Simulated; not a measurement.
# NbAg4: what a guessed cell relaxes into

Aim: relax a trial structure of NbAg4 and see where it ends.

Method: DFT PBE, scalar-relativistic, plane waves, PAW.

1 further run of the same task is left out (it didn't finish).

## 1. The structure to begin with

Symmetry: F-43m, No. 216, cubic system. The conventional cell has a = 7.423 Å, b = 7.423 Å, c = 7.423 Å, α = 90.00°, β = 90.00°, γ = 90.00°. Nb (site symmetry -43m) has 12 Ag at 3.09 Å as nearest neighbours. Ag (site symmetry 3m) has 6 Ag at 2.54 to 2.71 Å as nearest neighbours.

Coordinates:

```cif
data_structure
_symmetry_space_group_name_H-M 'P 1'
_symmetry_Int_Tables_number 1
_cell_length_a 5.2489
_cell_length_b 5.2489
_cell_length_c 5.2489
_cell_angle_alpha 60.000
_cell_angle_beta 60.000
_cell_angle_gamma 60.000
_cell_volume 102.26
loop_
_atom_site_label
_atom_site_type_symbol
_atom_site_fract_x
_atom_site_fract_y
_atom_site_fract_z
_atom_site_occupancy
Nb1 Nb 0.50000 0.50000 0.50000 1
Ag1 Ag 0.87900 0.87900 0.87900 1
Ag2 Ag 0.87900 0.87900 0.36299 1
Ag3 Ag 0.87900 0.36299 0.87900 1
Ag4 Ag 0.36299 0.87900 0.87900 1
```

A structure generator made this guess: random cell by space group and Wyckoff sites (F-43m, No. 216). Its size is a rough estimate.

## 2. Probe: one point on a coarse mesh

File input.yaml:

```yaml
crystal:
  lattice:
    - [0.0, 3.71153776, 3.71153776]
    - [3.71153776, 0.0, 3.71153776]
    - [3.71153776, 3.71153776, 0.0]
  atoms:
    - { symbol: Nb, position: [0.5, 0.5, 0.5] }
    - { symbol: Ag, position: [0.87900367, 0.87900367, 0.87900367] }
    - { symbol: Ag, position: [0.87900367, 0.87900367, 0.36298898] }
    - { symbol: Ag, position: [0.87900367, 0.36298898, 0.87900367] }
    - { symbol: Ag, position: [0.36298898, 0.87900367, 0.87900367] }
basis:
  ecutwfc: 420
kpoints:
  mp_grid: { grid: [4, 4, 4] }
hamiltonian:
  xc: pbe
scf:
  occupations: { method: gaussian, width: 0.1 }
  lower_state_search: "off"
output:
  forces: true
  stress: true
  eigenvalues: true
```

Run with:

```bash
> dft run input.yaml --threads 1 --pin off --max-ram 2560MiB --backend cpu --events-out ev --progress --plain --runs-dir out
```

What it wrote (excerpt; [...] marks lines left out):

```text
[...]
SCF converged after 8 iterations
Free energy (F): -34909.924586 eV
[...]
E sigma→0 (E₀):  -34909.905442 eV
Entropy (-TS):   -0.038287 eV (-7.657 meV/atom)
Fermi energy:    14.368137 eV
[...]
--- Forces (eV/Å), atoms counted from 1 ---
  atom   1  Nb     0.00000000    -0.00000000     0.00000000
  atom   2  Ag    -1.23952202    -1.23952202    -1.23952202
  atom   3  Ag     1.23952202     1.23952202    -1.23952202
  atom   4  Ag     1.23952202    -1.23952202     1.23952202
  atom   5  Ag    -1.23952202     1.23952202     1.23952202
[...]
--- Stress (GPa, compression-positive) ---
        9.021669      -0.000000       0.000000
       -0.000000       9.021669      -0.000000
       -0.000000      -0.000000       9.021669
  P = ⅓ Tr σ = 9.0217 GPa (90.217 kbar)
--- Band table (eV; the first three rows and the last of 8) ---
[...]
```

Wall time 3.6 s (1 thread of Arm Neoverse V2, shared host); peak memory 0.32 GiB.

The probe gives pressure 9.0 GPa, largest force 2.15 eV/Å, gap on this mesh none (metal). A cheap, loose relaxation comes first.

## 3. Coarse relaxation

Edit input.yaml of step 2 so:

```diff
@@ -24 +24,6 @@
   eigenvalues: true
+relax:
+  adjacent_minimum: "off"
+  f_tol: 0.04
+  max_steps: 70
+  cell: { stress_tol: 0.4 }
```

Run with:

```bash
> dft run input.yaml --threads 1 --pin off --max-ram 2560MiB --backend cpu --events-out ev --progress --plain --runs-dir out
```

What it wrote:

```text
Warning: RAYON_NUM_THREADS=1 ignored (pool sized by the plan → 1); use --threads N
Engine: dft, aarch64-unknown-linux-gnu
Pseudopotentials: kind: paw
Pseudopotential: Nb, paw, valence charge 13, recommended cutoff 420 eV (normal), Nb.paw
Pseudopotential: Ag, paw, valence charge 19, recommended cutoff 420 eV (normal), Ag.paw
Functional definition: PBE
  parameter kappa = 0.804
  parameter beta = 0.06672455060314922
  exchange = pbe_x(kappa = kappa, mu = beta*pi^2/3)
  correlation = pbe_c(beta = beta)
Crystal: 5 atoms, lattice volume = 102.257 Å³
Basis set: ecut = 420 eV, 1989 PW (Γ), exchange–correlation on 72×72×72 points (8 copies of the dense FFT grid, shifted against one another)
Bands: 54, of which v1, the nominal top of the filled ones, is band 45 counted from 1 (44 counted from 0)
Symmetry: 24 space group operations
Space group: F-43m (ITA 216), of the structure as read, at distance tolerance 4.7e-5 Å
k-points: 8 of 64 (time reversal used)
Non-local potential: Nb, projectors of the file, l = 0: 3, l = 1: 2, l = 2: 2, l = 3: 1
Non-local potential: Ag, projectors of the file, l = 0: 3, l = 1: 2, l = 2: 2, l = 3: 1
PAW form: soft (Blöchl's): semilocal exchange-correlation on the pseudo side does not see the compensation charge
PAW one-centre angular grid: Nb, 590 points (default); XC on 64 Gauss nodes
PAW one-centre angular grid: Ag, 590 points (default); XC on 64 Gauss nodes
Initial density: superposition of atomic densities (neutral atoms: chi_scale 0, normalization atom), corrected by the library's trained network
Initial wavefunctions: pseudopotential atomic-orbital guess
Functional: x = pbe(κ = 0.804, μ = 0.2195149727645171), c = pbe(β = 0.06672455060314922)
SCF iter   1: F=—  HF=-34909.928300 eV  |F-HF|=—  |Δ(HF+E_count)|=         —  Δρ=5.68e-3  dr2=7.12e-2  ethr=1.77e-3  ⟨swp⟩=5.9  Hψ=1403  notcnv=0  defer=4
preconditioner: auto → LDOS  [metal: Δε(μ)=0.070 eV  Ē_g=8.019 eV  σ=0.100 eV  W_gap=0.35  n_scr=26 (ndim 8)  ℏωp=25.7 eV  f_vac=0.077  D(μ)=8.40/eV (n_scr^D=112)  β→1.0]
SCF iter   2: F=—  HF=-34909.933055 eV  |F-HF|=—  |Δ(HF+E_count)|=   4.76e-3  Δρ=4.73e-3  dr2=3.84e-2  ethr=8.00e-5  ⟨swp⟩=2.0  Hψ=743  notcnv=0  defer=14
SCF iter   3: F=—  HF=-34909.926385 eV  |F-HF|=—  |Δ(HF+E_count)|=   6.67e-3  Δρ=2.32e-3  dr2=1.45e-2  ethr=4.31e-5  ⟨swp⟩=2.1  Hψ=596  notcnv=0  defer=14
SCF iter   4: F=—  HF=-34909.925427 eV  |F-HF|=—  |Δ(HF+E_count)|=   9.58e-4  Δρ=1.45e-3  dr2=5.13e-3  ethr=1.63e-5  ⟨swp⟩=1.1  Hψ=408  notcnv=0  defer=14
SCF iter   5: F=—  HF=-34909.924693 eV  |F-HF|=—  |Δ(HF+E_count)|=   7.34e-4  Δρ=5.42e-4  dr2=7.50e-4  ethr=5.76e-6  ⟨swp⟩=1.8  Hψ=427  notcnv=0  defer=14
SCF iter   6: F=—  HF=-34909.924596 eV  |F-HF|=—  |Δ(HF+E_count)|=   9.76e-5  Δρ=9.79e-5  dr2=1.57e-5  ethr=8.43e-7  ⟨swp⟩=1.9  Hψ=472  notcnv=0  defer=14
SCF iter   7: F=—  HF=-34909.924585 eV  |F-HF|=—  |Δ(HF+E_count)|=   1.02e-5  Δρ=2.85e-5  dr2=8.90e-7  ethr=1.76e-8  ⟨swp⟩=2.0  Hψ=606  notcnv=0  defer=14
SCF iter   8: F=-34909.924586 eV  HF=-34909.924586 eV  |F-HF|=3.22e-9  |Δ(HF+E_count)|=   3.27e-7  Δρ=3.96e-6  dr2=2.33e-8  ethr=1.12e-10  ⟨swp⟩=8.9  Hψ=1904  notcnv=0
SCF 1 converged in 8 iterations: F = -34909.924586 eV  dr2 = 2.33e-8
relax step   1: F+E_penalty+E_count = -34909.92458580 eV  Δ(F+E_penalty+E_count) = +0.000e0 eV  max|allowed force component| = 1.240e0 eV/Å  Δτ_max = 0.0000 Å  P = +9.022 GPa  Ω = 102.257 Å³  (8 SCF iters, dr2 threshold 1.00e-7 eV, accepted)
Crystal: 5 atoms, lattice volume = 112.639 Å³
Basis set: ecut = 420 eV, 2229 PW (Γ), exchange–correlation on 72×72×72 points (8 copies of the dense FFT grid, shifted against one another)
Initial density: handed on by an earlier stage of this run
Initial wavefunctions: those handed on with the density
iter 1 solved again at ethr=2.56e-4 eV; its pass at ethr=3.10e-3 eV (dr2=2.28e-1 eV) is discarded
SCF iter   1: F=—  HF=-34910.357870 eV  |F-HF|=—  |Δ(HF+E_count)|=         —  Δρ=1.11e-2  dr2=2.32e-1  ethr=2.56e-4  ⟨swp⟩=1.2  Hψ=1790  notcnv=0
preconditioner: auto → LDOS  [metal: Δε(μ)=0.084 eV  Ē_g=7.610 eV  σ=0.100 eV  W_gap=0.41  n_scr=26 (ndim 8)  ℏωp=24.5 eV  f_vac=0.089  D(μ)=9.36/eV (n_scr^D=112)  β→1.0]
SCF iter   2: F=—  HF=-34910.336943 eV  |F-HF|=—  |Δ(HF+E_count)|=   2.09e-2  Δρ=9.19e-3  dr2=8.71e-2  ethr=2.56e-4  ⟨swp⟩=2.0  Hψ=704  notcnv=0
SCF iter   3: F=—  HF=-34910.319039 eV  |F-HF|=—  |Δ(HF+E_count)|=   1.79e-2  Δρ=3.39e-3  dr2=2.17e-2  ethr=9.78e-5  ⟨swp⟩=2.1  Hψ=795  notcnv=0  defer=16
SCF iter   4: F=—  HF=-34910.316037 eV  |F-HF|=—  |Δ(HF+E_count)|=   3.00e-3  Δρ=1.40e-3  dr2=4.82e-3  ethr=2.44e-5  ⟨swp⟩=2.8  Hψ=563  notcnv=0  defer=16
SCF iter   5: F=—  HF=-34910.315569 eV  |F-HF|=—  |Δ(HF+E_count)|=   4.68e-4  Δρ=5.69e-4  dr2=9.73e-4  ethr=5.41e-6  ⟨swp⟩=2.4  Hψ=591  notcnv=0  defer=16
SCF iter   6: F=—  HF=-34910.315426 eV  |F-HF|=—  |Δ(HF+E_count)|=   1.43e-4  Δρ=2.10e-4  dr2=6.62e-5  ethr=1.09e-6  ⟨swp⟩=2.2  Hψ=607  notcnv=0  defer=16
SCF iter   7: F=—  HF=-34910.315474 eV  |F-HF|=—  |Δ(HF+E_count)|=   4.76e-5  Δρ=4.02e-5  dr2=2.33e-6  ethr=7.44e-8  ⟨swp⟩=2.2  Hψ=588  notcnv=0  defer=16
SCF iter   8: F=-34910.315474 eV  HF=-34910.315474 eV  |F-HF|=1.96e-8  |Δ(HF+E_count)|=   1.11e-7  Δρ=7.74e-6  dr2=1.19e-7  ethr=5.62e-10  ⟨swp⟩=9.0  Hψ=1731  notcnv=0
SCF 2 converged in 8 iterations: F = -34910.315474 eV  dr2 = 1.19e-7
relax step   2: F+E_penalty+E_count = -34910.31547366 eV  Δ(F+E_penalty+E_count) = -3.909e-1 eV  max|allowed force component| = 1.488e-1 eV/Å  Δτ_max = 0.0581 Å  P = -1.183 GPa  Ω = 112.639 Å³  energy of the carried Pulay correction = -3.590e-3 eV  (8 SCF iters, dr2 threshold 5.00e-7 eV, accepted)
Crystal: 5 atoms, lattice volume = 111.337 Å³
Basis set: ecut = 420 eV, 2109 PW (Γ), exchange–correlation on 72×72×72 points (8 copies of the dense FFT grid, shifted against one another)
iter 1 solved again at ethr=3.45e-6 eV; its pass at ethr=3.10e-3 eV (dr2=3.07e-3 eV) is discarded
SCF iter   1: F=—  HF=-34910.327152 eV  |F-HF|=—  |Δ(HF+E_count)|=         —  Δρ=1.31e-3  dr2=2.97e-3  ethr=3.45e-6  ⟨swp⟩=2.0  Hψ=1766  notcnv=0
preconditioner: auto → LDOS  [metal: Δε(μ)=0.066 eV  Ē_g=7.508 eV  σ=0.100 eV  W_gap=0.34  n_scr=26 (ndim 8)  ℏωp=24.6 eV  f_vac=0.090  D(μ)=9.73/eV (n_scr^D=112)  β→1.0]
SCF iter   2: F=—  HF=-34910.326835 eV  |F-HF|=—  |Δ(HF+E_count)|=   3.17e-4  Δρ=1.03e-3  dr2=1.09e-3  ethr=3.33e-6  ⟨swp⟩=2.0  Hψ=629  notcnv=0
SCF iter   3: F=—  HF=-34910.326633 eV  |F-HF|=—  |Δ(HF+E_count)|=   2.02e-4  Δρ=3.89e-4  dr2=2.81e-4  ethr=1.23e-6  ⟨swp⟩=2.1  Hψ=724  notcnv=0
SCF iter   4: F=—  HF=-34910.326534 eV  |F-HF|=—  |Δ(HF+E_count)|=   9.83e-5  Δρ=1.68e-4  dr2=6.81e-5  ethr=3.16e-7  ⟨swp⟩=2.6  Hψ=613  notcnv=0
SCF iter   5: F=—  HF=-34910.326528 eV  |F-HF|=—  |Δ(HF+E_count)|=   6.67e-6  Δρ=7.67e-5  dr2=1.76e-5  ethr=7.65e-8  ⟨swp⟩=2.0  Hψ=513  notcnv=0
SCF iter   6: F=—  HF=-34910.326525 eV  |F-HF|=—  |Δ(HF+E_count)|=   2.72e-6  Δρ=2.67e-5  dr2=1.21e-6  ethr=1.97e-8  ⟨swp⟩=2.6  Hψ=580  notcnv=0
SCF iter   7: F=-34910.326525 eV  HF=-34910.326525 eV  |F-HF|=7.66e-9  |Δ(HF+E_count)|=   2.93e-7  Δρ=4.30e-6  dr2=2.71e-8  ethr=5.62e-10  ⟨swp⟩=5.1  Hψ=1588  notcnv=0
SCF 3 converged in 7 iterations: F = -34910.326525 eV  dr2 = 2.71e-8
relax step   3: F+E_penalty+E_count = -34910.32652513 eV  Δ(F+E_penalty+E_count) = -1.105e-2 eV  max|allowed force component| = 4.002e-2 eV/Å  Δτ_max = 0.0065 Å  P = -0.335 GPa  Ω = 111.337 Å³  energy of the carried Pulay correction = -3.159e-3 eV  (7 SCF iters, dr2 threshold 5.00e-7 eV, accepted)
Crystal: 5 atoms, lattice volume = 110.879 Å³
iter 1 solved again at ethr=2.88e-7 eV; its pass at ethr=3.10e-3 eV (dr2=2.56e-4 eV) is discarded
SCF iter   1: F=—  HF=-34910.327468 eV  |F-HF|=—  |Δ(HF+E_count)|=         —  Δρ=4.69e-4  dr2=3.84e-4  ethr=2.88e-7  ⟨swp⟩=2.0  Hψ=1686  notcnv=0
preconditioner: auto → LDOS  [metal: Δε(μ)=0.068 eV  Ē_g=7.544 eV  σ=0.100 eV  W_gap=0.35  n_scr=26 (ndim 8)  ℏωp=24.7 eV  f_vac=0.089  D(μ)=9.60/eV (n_scr^D=112)  β→1.0]
SCF iter   2: F=—  HF=-34910.327444 eV  |F-HF|=—  |Δ(HF+E_count)|=   2.49e-5  Δρ=3.65e-4  dr2=1.39e-4  ethr=2.88e-7  ⟨swp⟩=2.0  Hψ=714  notcnv=0
SCF iter   3: F=—  HF=-34910.327422 eV  |F-HF|=—  |Δ(HF+E_count)|=   2.12e-5  Δρ=1.42e-4  dr2=3.75e-5  ethr=1.56e-7  ⟨swp⟩=2.8  Hψ=744  notcnv=0
SCF iter   4: F=—  HF=-34910.327501 eV  |F-HF|=—  |Δ(HF+E_count)|=   7.84e-5  Δρ=6.22e-5  dr2=9.30e-6  ethr=4.21e-8  ⟨swp⟩=2.5  Hψ=611  notcnv=0
SCF iter   5: F=—  HF=-34910.327500 eV  |F-HF|=—  |Δ(HF+E_count)|=   9.29e-7  Δρ=2.81e-5  dr2=2.34e-6  ethr=1.05e-8  ⟨swp⟩=2.2  Hψ=545  notcnv=0
SCF iter   6: F=—  HF=-34910.327499 eV  |F-HF|=—  |Δ(HF+E_count)|=   3.65e-7  Δρ=9.44e-6  dr2=1.43e-7  ethr=2.63e-9  ⟨swp⟩=2.5  Hψ=579  notcnv=0
SCF iter   7: F=-34910.327499 eV  HF=-34910.327499 eV  |F-HF|=3.71e-10  |Δ(HF+E_count)|=   3.94e-8  Δρ=1.42e-6  dr2=2.54e-9  ethr=1.12e-10  ⟨swp⟩=4.1  Hψ=1181  notcnv=0
SCF 4 converged in 7 iterations: F = -34910.327499 eV  dr2 = 2.54e-9
relax step   4: F+E_penalty+E_count = -34910.32749949 eV  Δ(F+E_penalty+E_count) = -9.744e-4 eV  max|allowed force component| = 9.329e-4 eV/Å  Δτ_max = 0.0022 Å  P = -0.014 GPa  Ω = 110.879 Å³  energy of the carried Pulay correction = -3.006e-3 eV  (7 SCF iters, dr2 threshold 1.00e-7 eV, accepted)
Basis set: ecut = 420 eV, 2109 PW (Γ), exchange–correlation on 80×80×80 points (8 copies of the dense FFT grid, shifted against one another)
Initial wavefunctions: pseudopotential atomic-orbital guess (no wavefunctions were taken with the density)
iter 1 solved again at ethr=6.48e-8 eV; its pass at ethr=3.10e-3 eV (dr2=5.77e-5 eV) is discarded
SCF iter   1: F=—  HF=-34910.329185 eV  |F-HF|=—  |Δ(HF+E_count)|=         —  Δρ=2.31e-4  dr2=7.23e-6  ethr=6.48e-8  ⟨swp⟩=4.1  Hψ=2572  notcnv=0
preconditioner: auto → LDOS  [metal: Δε(μ)=0.069 eV  Ē_g=7.550 eV  σ=0.100 eV  W_gap=0.35  n_scr=26 (ndim 8)  ℏωp=24.7 eV  f_vac=0.088  D(μ)=9.58/eV (n_scr^D=112)  β→1.0]
SCF iter   2: F=—  HF=-34910.329652 eV  |F-HF|=—  |Δ(HF+E_count)|=   4.67e-4  Δρ=7.57e-5  dr2=4.05e-6  ethr=8.13e-9  ⟨swp⟩=2.0  Hψ=790  notcnv=0
SCF iter   3: F=—  HF=-34910.329650 eV  |F-HF|=—  |Δ(HF+E_count)|=   2.00e-6  Δρ=2.75e-5  dr2=5.95e-7  ethr=4.55e-9  ⟨swp⟩=2.0  Hψ=787  notcnv=0
SCF iter   4: F=—  HF=-34910.329651 eV  |F-HF|=—  |Δ(HF+E_count)|=   6.16e-7  Δρ=6.46e-6  dr2=3.66e-8  ethr=6.68e-10  ⟨swp⟩=2.0  Hψ=604  notcnv=0
SCF iter   5: F=-34910.329651 eV  HF=-34910.329651 eV  |F-HF|=1.54e-9  |Δ(HF+E_count)|=   5.05e-8  Δρ=9.09e-7  dr2=2.35e-9  ethr=3.60e-12  ⟨swp⟩=3.9  Hψ=1688  notcnv=0
SCF 5 converged in 5 iterations: F = -34910.329651 eV  dr2 = 2.35e-9
relax step   5: F+E_penalty+E_count = -34910.32965076 eV  Δ(F+E_penalty+E_count) = -2.151e-3 eV  max|allowed force component| = 9.352e-4 eV/Å  Δτ_max = 0.0000 Å  P = -0.042 GPa  Ω = 110.879 Å³  stress off target by 4.20e-2 GPa  SCF on the basis re-selected at this cell (its energy is not comparable with the rows above)  (5 SCF iters)
basis re-selected at this cell: Δ(F+E_penalty+E_count) = -2.151e-3 eV, ΔP = -0.028 GPa vs the last step (what re-selecting the basis moved, of the pressure what is left beyond the Pulay correction that the steps carried, after the strain that the cell walked since its last selection, with what the two solves' SCF thresholds leave and, on support functions, any second-order correction that the steps lacked; it is no measure of the basis error at this ecutwfc). The dense FFT grid was sized anew with the basis: this SCF ran on 40×40×40 points, the steps before it on 36×36×36, so part of this shift can come from that change (see relax.cell in the input reference). This SCF's stress stands 4.20e-2 GPa from its target on what of the cell is left free (relax.cell.stress_tol is 4.00e-1 GPa) and its largest allowed force component is 9.35e-4 eV/Å (relax.f_tol is 4.00e-2 eV/Å): within both
SCF converged after 5 iterations
Free energy (F): -34910.329651 eV
Harris-Foulkes:  -34910.329651 eV  (|F-HF|=1.54e-9)
Internal energy: -34910.281738 eV  (E = F + TS)
E sigma→0 (E₀):  -34910.305695 eV
Entropy (-TS):   -0.047912 eV (-9.582 meV/atom)
Fermi energy:    12.849288 eV
--- Per-component energies (eV) ---
  E_band       = -1429.904068
  E_kinetic    = 2495.317180
  E_local      = -13199.598884  (includes V_loc(G=0)·N_el)
  E_nonlocal   = 438.066868
  E_hartree    = 5866.299236
  E_xc         = -911.158695
  E_vxc        = -1147.384715  (∫ρ·V_xc dr)
  E_paw        = -18678.520619  (= ΣΔE_a)
  E_vpaw       = -1748.905277  (= ΣTr[D̂ρ^β])
  E_aug_tail   = 0.001258  (compensation charges beyond the density's cutoff)
  E_ewald      = -10920.688081
  E_smearing   = -0.047912  (= −TS)
  E_closure    = 0.000000  (closes the sum)
  Σ components = -34910.329651   (vs F -34910.329651, Δ=0.00e0)
--- Forces (eV/Å), atoms counted from 1 ---
  atom   1  Nb     0.00000000    -0.00000000    -0.00000000
  atom   2  Ag     0.00093523     0.00093523     0.00093523
  atom   3  Ag    -0.00093523    -0.00093523     0.00093523
  atom   4  Ag    -0.00093523     0.00093523    -0.00093523
  atom   5  Ag     0.00093523    -0.00093523    -0.00093523
  max |Σ_I F_I| component: 1.97e-17 eV/Å
--- Stress (GPa, compression-positive) ---
       -0.041994      -0.000000      -0.000000
       -0.000000      -0.041994      -0.000000
       -0.000000      -0.000000      -0.041994
  P = ⅓ Tr σ = -0.0420 GPa (-0.420 kbar)
--- Band table (eV; the first three rows and the last of 8) ---
  k-point 0: bands = ["-79.2664", "-79.2355", "-79.2355", "-79.2355", "-42.9536", "-42.9226", "-42.7892", "-42.7892", "-42.7892", "-42.7365", "-42.7365", "-42.6356", "-42.6356", "-42.6356", "-42.6255", "-42.6255", "-42.6255", "-18.9244", "-18.9244", "-18.9244", "5.1958", "6.6508", "6.6508", "6.6508", "6.8592", "7.1863", "7.1863", "7.6235", "7.6235", "7.6235", "9.1214", "9.1214", "9.1214", "9.1781", "9.1781", "9.2463", "9.2463", "9.2463", "10.4190", "10.4190", "10.4190", "12.2975", "12.2975", "12.2975", "12.4090", "12.4090", "13.6061", "15.7643", "15.7643", "15.7643", "18.7290", "19.0095", "19.0095", "19.0095"]
  k-point 1: bands = ["-79.2632", "-79.2388", "-79.2355", "-79.2355", "-42.9318", "-42.9201", "-42.7809", "-42.7786", "-42.7786", "-42.7286", "-42.7286", "-42.6591", "-42.6523", "-42.6523", "-42.6356", "-42.6277", "-42.6277", "-18.9250", "-18.9244", "-18.9244", "5.5463", "6.7508", "6.8609", "6.8609", "7.2284", "7.3471", "7.3471", "7.6764", "7.7954", "7.7954", "8.7548", "8.8107", "8.8107", "9.1085", "9.1293", "9.1293", "9.2294", "9.2294", "9.7282", "9.7282", "10.4189", "11.1958", "12.3597", "12.3597", "12.8562", "12.8562", "13.1586", "14.9279", "15.6373", "15.6373", "18.3976", "18.3976", "19.2085", "19.8210"]
  k-point 2: bands = ["-79.2587", "-79.2433", "-79.2355", "-79.2355", "-42.9279", "-42.8954", "-42.7693", "-42.7693", "-42.7556", "-42.7139", "-42.6958", "-42.6958", "-42.6942", "-42.6942", "-42.6356", "-42.6282", "-42.6282", "-18.9256", "-18.9244", "-18.9244", "5.9328", "7.0290", "7.0290", "7.0451", "7.4410", "7.8097", "7.8097", "8.0251", "8.1833", "8.1833", "8.3634", "8.3634", "8.6355", "8.6355", "8.6736", "9.0957", "9.1868", "9.1868", "9.1933", "9.2716", "9.2716", "10.4188", "12.5943", "12.5943", "13.0492", "13.1084", "13.1084", "14.5287", "15.2907", "15.2907", "17.8818", "17.8818", "19.1043", "21.4162"]
  k-point 7: bands = ["-79.2513", "-79.2507", "-79.2355", "-79.2355", "-42.9288", "-42.8340", "-42.8316", "-42.7435", "-42.7400", "-42.7089", "-42.7082", "-42.6999", "-42.6986", "-42.6563", "-42.6562", "-42.6492", "-42.6491", "-18.9252", "-18.9248", "-18.9247", "6.8450", "6.8556", "7.1901", "7.2373", "7.6237", "7.6255", "7.6817", "7.8179", "8.0450", "8.2929", "8.3029", "8.4186", "8.4416", "8.6657", "8.8139", "8.8440", "9.0544", "9.1199", "9.2360", "9.2526", "9.8223", "9.9949", "11.5512", "12.0208", "13.1975", "13.3266", "13.3879", "13.4284", "13.9128", "16.8430", "17.7386", "18.7957", "19.1208", "22.0173"]
--- Relaxed structure (4 steps of the walk, 4 accepted, 1 SCFs on fresh bases) ---
  F+E_penalty+E_count = -34910.32965076 eV   max|allowed force component| = 9.352e-4 eV/Å   (the final SCF, on the basis selected at the relaxed cell)
  cell:  # Å, volume = 110.8785 Å³
    - [-3.2677445226841016e-34, 3.8130497928715097, 3.8130497928715097]
    - [3.8130497928715097, -1.8735225483743508e-33, 3.8130497928715097]
    - [3.8130497928715097, 3.8130497928715097, -2.4276443179432795e-33]
  atoms:
    - { symbol: Nb, position: [0.5, 0.5, 0.5] }
    - { symbol: Ag, position: [0.8751594439978959, 0.8751594439978959, 0.8751594439978959] }
    - { symbol: Ag, position: [0.8751594439978959, 0.8751594439978959, 0.3745216680063127] }
    - { symbol: Ag, position: [0.8751594439978959, 0.3745216680063127, 0.8751594439978959] }
    - { symbol: Ag, position: [0.3745216680063127, 0.8751594439978959, 0.8751594439978959] }
```

Run time: 18 s. Hardware: 1 thread of Arm Neoverse V2, shared host; peak memory 0.35 GiB.

Step by step:

```
step  energy from step 1 (eV/cell)  largest force component (eV/Å)  pressure (GPa)  volume (Å³)
   1                        0.0000                          1.2395            9.02       102.26
   2                       -0.3909                          0.1488           -1.18       112.64
   3                       -0.4019                          0.0400           -0.33       111.34
   4                       -0.4029                          0.0009           -0.01       110.88
   5                       -0.4051                          0.0009           -0.04       110.88
```

Step 1 is the start. Step 5 repeats the geometry before it on a plane-wave basis chosen anew for that cell, so its energy need not be comparable with the rows above.

Lengths and angles in the start's conventional setting:

|  | before | after | change |
| --- | --- | --- | --- |
| a (Å) | 7.423 | 7.626 | +2.7 % |
| b (Å) | 7.423 | 7.626 | +2.7 % |
| c (Å) | 7.423 | 7.626 | +2.7 % |
| volume (Å³/atom) | 20.45 | 22.18 | +8.4 % |
| shortest distance (Å) | 2.540 | 2.693 | +6.0 % |
| space group (0.01 Å) | F-43m | F-43m | same |

Forces and stress were held to the start's 24 operations: a distortion of lower symmetry was not tested.

(Continued in part 2 of 2.)
